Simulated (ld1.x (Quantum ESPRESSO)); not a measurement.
# Pseudopotential generation for antimony: TM, PBEsol

Aim: build the potential from the settings below, then test how well it stands in for the atom: other configurations, scattering, ghost states and the plane-wave cutoff that it needs.

Program: ld1.x (Quantum ESPRESSO) 7.5. Reference atom: PBEsol, scalar-relativistic, spherical and spin-unpolarised. All values are calculated.

## 1. The atom and the settings

The settings as typed:

- element: antimony (Sb, Z = 51)
- type: norm-conserving Troullier–Martins (Kleinman–Bylander form)
- frozen core: [Kr] 4d10
- valence charge: 5
- reference configuration: 5s2 5p0 (charge +3)
- partial waves: 5s (bound): rc 1.55 bohr; 5d channel at 0.5 Ry: rc 1.70 bohr; 5p (bound, empty): rc 1.55 bohr
- local potential: the p channel
- core correction: Bessel-smoothed model core inside 1.15 bohr

An earlier all-electron run gives the scale for the radii.

All-electron outer shells of the reference configuration (PBEsol, scalar-relativistic, ld1.x):

| shell | level (eV) | outermost node (bohr) | outermost maximum (bohr) |
| --- | --- | --- | --- |
| 5s | -38.98 | 0.94 | 1.81 |
| 5p | -28.86 | 1.03 | 2.08 |
| 5d | -16.34 | 1.28 | 2.91 |
| 4f | -10.53 | – | 3.22 |

## 2. The generation run

Contents of Sb.in:

```
 &input
   title='Sb', zed=51., rel=1, dft='PBESOL', iswitch=3,
   config='[Kr] 4d10 5s2 5p0 5d-2',
   nld=3, rlderiv=1.85, eminld=-5.0, emaxld=5.0, deld=0.02
 /
 &inputp
   pseudotype=2, tm=.true., lloc=1,
   nlcc=.true., new_core_ps=.true., rcore=1.15,
   file_pseudopw='Sb.UPF', file_wfcaegen='ae.wfc', file_wfcncgen='nc.wfc', file_beta='beta', file_chi='chi'
 /
3
5S  1  0   2.00   0.00  1.55  1.55  0.0
5D  3  2  -2.00   0.50  1.70  1.70  0.0
5P  2  1   0.00   0.00  1.55  1.55  0.0
 &test
   configts(1)='5s2 5p0'
 /
```

On the command line:

```bash
ld1.x < Sb.in > Sb.out
```

The output, Sb.out (without the banner and most projector matrices):

```text
     Program LD1 v.7.5
     --------------------------- All-electron run ----------------------------

     Sb
     scalar relativistic calculation

     atomic number is 51.00
     dft =PBESOL   lsd =0 sic =0 latt =0  beta=0.20 tr2=1.0E-14
     Exchange-correlation= PBESOL
                           (   1   4  10   8   0   0   0)
     mesh =1243 r(mesh) =  98.80758 a.u. xmin = -7.00 dx = 0.01250
     1 Ry =  13.60569312 eV, c = 137.03599908

     n l     nl                  e(Ry)          e(Ha)          e(eV)
     1 0     1S 1( 2.00)     -2228.4950     -1114.2475    -30320.2192
     2 0     2S 1( 2.00)      -340.9845      -170.4922     -4639.3303
     2 1     2P 1( 6.00)      -306.3933      -153.1967     -4168.6934
     3 0     3S 1( 2.00)       -68.5865       -34.2933      -933.1672
     3 1     3P 1( 6.00)       -57.3120       -28.6560      -779.7700
     4 0     4S 1( 2.00)       -13.0930        -6.5465      -178.1390
     4 1     4P 1( 6.00)        -9.6374        -4.8187      -131.1239
     3 2     3D 1(10.00)       -40.0958       -20.0479      -545.5315
     4 2     4D 1(10.00)        -4.6131        -2.3065       -62.7642
     5 0     5S 1( 2.00)        -2.8649        -1.4324       -38.9789
     5 1     5P 1( 0.00)        -2.1215        -1.0608       -28.8649

     final scf error:  6.4E-15 reached in  26 iterations

     Etot =  -12953.672829 Ry,   -6476.836415 Ha, -176243.697331 eV

     Ekin =   13547.660116 Ry,    6773.830058 Ha,  184325.306072 eV
     Encl =  -31231.702887 Ry,  -15615.851443 Ha, -424928.965186 eV
     Eh   =    5063.274501 Ry,    2531.637250 Ha,   68889.359055 eV
     Exc  =    -332.904559 Ry,    -166.452280 Ha,   -4529.397272 eV

     normalization and overlap integrals

     s(1S/1S) =  1.000000  <r> =   0.0284  <r2> =    0.0011  r(max) =   0.0184
     s(2S/2S) =  1.000000  <r> =   0.1227  <r2> =    0.0177  r(max) =   0.1034
     s(2P/2P) =  1.000000  <r> =   0.1071  <r2> =    0.0140  r(max) =   0.0826
     s(3S/3S) =  1.000000  <r> =   0.3307  <r2> =    0.1250  r(max) =   0.2991
     s(3P/3P) =  1.000000  <r> =   0.3289  <r2> =    0.1255  r(max) =   0.2918
     s(4S/4S) =  1.000000  <r> =   0.7905  <r2> =    0.7068  r(max) =   0.7266
     s(4P/4P) =  1.000000  <r> =   0.8516  <r2> =    0.8277  r(max) =   0.7639
     s(3D/3D) =  1.000000  <r> =   0.3055  <r2> =    0.1107  r(max) =   0.2449
     s(4D/4D) =  1.000000  <r> =   1.0205  <r2> =    1.2246  r(max) =   0.8442
     s(5S/5S) =  1.000000  <r> =   2.0150  <r2> =    4.5504  r(max) =   1.8097
     s(5P/5P) =  1.000000  <r> =   2.3496  <r2> =    6.2054  r(max) =   2.0765

     ------------------------ End of All-electron run ------------------------

     --------------------- Generating NC pseudopotential ---------------------

      Generating local pot.: lloc=1, matching radius rcloc =   1.5500

      Computing core charge for nlcc:

       r > 1.15 : true rho core
      Core charge pseudized with two Bessel functions
      Integrated core pseudo-charge :  24.69

      Wfc   5S  rcut= 1.558  Using Troullier-Martins method

      Wfc   5D  rcut= 1.679  Using Troullier-Martins method

     ------------------- End of pseudopotential generation -------------------

     [... the all-electron block is printed once more ...]


     Computing logarithmic derivative in   1.84401
     Computing logarithmic derivative in   1.84401
     Computing the partial wave expansion
     R is outside the sphere for l=    0 j= 0.00
       no projector for channel:   1
     R is outside the sphere for l=    2 j= 0.00

     ---------------------- Testing the pseudopotential ----------------------

     Sb
     scalar relativistic calculation

     atomic number is 51.00   valence charge is  5.00
     dft =PBESOL   lsd =0 sic =0 latt =0  beta=0.20 tr2=1.0E-14
     mesh =1243 r(mesh) =  98.80758 xmin = -7.00 dx = 0.01250

     n l     nl             e AE (Ry)        e PS (Ry)    De AE-PS (Ry)
     1 0     5S   1( 2.00)       -2.86490       -2.86490       -0.00000
     2 1     5P   1( 0.00)       -2.12153       -2.12151       -0.00002

     eps = 6.6E-17  iter =  4

     Etot =  -12953.672829 Ry,   -6476.836415 Ha, -176243.697331 eV
     Etotps =   -65.732232 Ry,     -32.866116 Ha,    -894.332580 eV

     Ekin =       1.449619 Ry,       0.724810 Ha,      19.723072 eV
     Encl =      -8.414178 Ry,      -4.207089 Ha,    -114.480719 eV
     Ehrt =       1.776837 Ry,       0.888419 Ha,      24.175103 eV
     Ecxc =     -60.135980 Ry,     -30.067990 Ha,    -818.191687 eV
     (Ecc =     -58.363798 Ry,     -29.181899 Ha,    -794.079925 eV)
     Epseu=      -0.408531 Ry,      -0.204266 Ha,      -5.558349 eV

     ---------------------- End of pseudopotential test ----------------------
```

It took 2.1 s on 1 thread of Intel Xeon 6975P-C, shared host. This counts the later configuration tests of the new file too.

Partial waves on a coarse radial grid (AE all-electron, PS pseudo):

| r (bohr) | 5p AE | 5p PS | 5s AE | 5s PS |
| --- | --- | --- | --- | --- |
| 0.085 | -0.1297 | 0.0160 | -0.1860 | 0.0362 |
| 0.170 | 0.1471 | 0.0596 | 0.1276 | 0.0715 |
| 0.255 | 0.2321 | 0.1194 | 0.2765 | 0.1049 |
| 0.340 | 0.0990 | 0.1800 | 0.1149 | 0.1358 |
| 0.425 | -0.1002 | 0.2273 | -0.1394 | 0.1637 |
| 0.510 | -0.2639 | 0.2536 | -0.3350 | 0.1887 |
| 0.595 | -0.3542 | 0.2592 | -0.4214 | 0.2116 |
| 0.680 | -0.3699 | 0.2507 | -0.4043 | 0.2337 |
| 0.765 | -0.3261 | 0.2370 | -0.3116 | 0.2574 |
| 0.850 | -0.2417 | 0.2258 | -0.1737 | 0.2851 |
| 0.935 | -0.1335 | 0.2227 | -0.0158 | 0.3197 |
| 1.020 | -0.0148 | 0.2316 | 0.1440 | 0.3640 |
| 1.105 | 0.1051 | 0.2555 | 0.2940 | 0.4199 |
| 1.190 | 0.2199 | 0.2966 | 0.4276 | 0.4871 |
| 1.275 | 0.3257 | 0.3552 | 0.5414 | 0.5625 |
| 1.360 | 0.4201 | 0.4271 | 0.6344 | 0.6390 |
| 1.445 | 0.5021 | 0.5027 | 0.7072 | 0.7075 |
| 1.530 | 0.5714 | 0.5714 | 0.7609 | 0.7609 |
| 1.615 | 0.6285 | 0.6285 | 0.7977 | 0.7977 |
| 1.700 | 0.6739 | 0.6739 | 0.8194 | 0.8194 |
| 1.785 | 0.7083 | 0.7083 | 0.8281 | 0.8281 |
| 1.870 | 0.7326 | 0.7326 | 0.8258 | 0.8258 |
| 1.955 | 0.7481 | 0.7481 | 0.8144 | 0.8144 |
| 2.040 | 0.7554 | 0.7554 | 0.7955 | 0.7955 |
| 2.125 | 0.7558 | 0.7558 | 0.7707 | 0.7707 |
| 2.210 | 0.7500 | 0.7500 | 0.7414 | 0.7414 |

(Continued in part 2 of 2.)
